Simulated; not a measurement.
# V2CoO4: the cost of one run

Program: an electronic-structure code. Level of theory: DFT PBE+U (U_eff = 3.3 eV on Co 3d, 3.2 eV on V 3d), scalar-relativistic, plane waves, PAW. These are calculated values, not measurements.

## Step 1: The structure to begin with

It takes space group Fd-3m (No. 227, cubic). Conventional cell: a = 8.407 Å, b = 8.407 Å, c = 8.407 Å, α = 90.00°, β = 90.00°, γ = 90.00°. Co (site symmetry -43m) has 4 O at 1.98 Å as nearest neighbours. V (site symmetry -3m) is surrounded by 6 O at 2.02 Å. O (site symmetry 3m) has 1 Co at 1.98 Å and 3 V at 2.02 Å as nearest neighbours.

As a file:

```cif
data_structure
_symmetry_space_group_name_H-M 'Fd-3m:1'
_symmetry_Int_Tables_number 227
_cell_length_a 8.4070
_cell_length_b 8.4070
_cell_length_c 8.4070
_cell_angle_alpha 90.000
_cell_angle_beta 90.000
_cell_angle_gamma 90.000
_cell_volume 594.19
loop_
_atom_site_label
_atom_site_type_symbol
_atom_site_symmetry_multiplicity
_atom_site_Wyckoff_symbol
_atom_site_fract_x
_atom_site_fract_y
_atom_site_fract_z
_atom_site_occupancy
Co1 Co 8 b 0.00000 0.00000 0.50000 1
V1 V 16 c 0.12500 0.12500 0.12500 1
O1 O 32 e 0.36430 0.36430 0.36430 1
```

The moments start at Co 3.00; V 2.00 μB.

## Step 2: First run, at the start cell

The input, input.yaml:

```yaml
crystal:
  lattice:
    - [0.0, 4.2035, 4.2035]
    - [4.2035, 0.0, 4.2035]
    - [4.2035, 4.2035, 0.0]
  atoms:
    - { symbol: Co, position: [0.0, 0.0, 0.0], spin: 3.0 }
    - { symbol: Co, position: [0.25, 0.25, 0.25], spin: 3.0 }
    - { symbol: V, position: [0.625, 0.625, 0.625], spin: 2.0 }
    - { symbol: V, position: [0.125, 0.625, 0.625], spin: 2.0 }
    - { symbol: V, position: [0.625, 0.625, 0.125], spin: 2.0 }
    - { symbol: V, position: [0.625, 0.125, 0.625], spin: 2.0 }
    - { symbol: O, position: [0.8643, 0.8643, 0.8643] }
    - { symbol: O, position: [0.3857, 0.3857, 0.3857] }
    - { symbol: O, position: [0.8429, 0.3857, 0.3857] }
    - { symbol: O, position: [0.4071, 0.8643, 0.8643] }
    - { symbol: O, position: [0.8643, 0.8643, 0.4071] }
    - { symbol: O, position: [0.3857, 0.3857, 0.8429] }
    - { symbol: O, position: [0.3857, 0.8429, 0.3857] }
    - { symbol: O, position: [0.8643, 0.4071, 0.8643] }
basis:
  ecutwfc: 420
  ecutrho_ratio: 4
kpoints:
  mp_grid: { grid: [3, 3, 3] }
hamiltonian:
  xc: pbe
  hubbard:
    sites:
      - { species: Co, l: d, u_eff: 3.3 }
      - { species: V, l: d, u_eff: 3.25 }
scf:
  occupations: { method: gaussian, width: 0.05 }
output:
  forces: true
  stress: true
  eigenvalues: true
  populations: true
  hubbard: { sites: [{ species: Co, l: d }, { species: V, l: d }] }
magnetization:
  spin_polarized: true
```

Started as:

```bash
> dft run input.yaml --threads 4 --pin off --max-ram 10240MiB --backend cpu --events-out ev --progress --plain --runs-dir out
```

Q: Estimate wall time and peak memory on 4 threads of Arm Neoverse V1, shared host.

About 2.3 min, with a peak of 1.6 GiB.
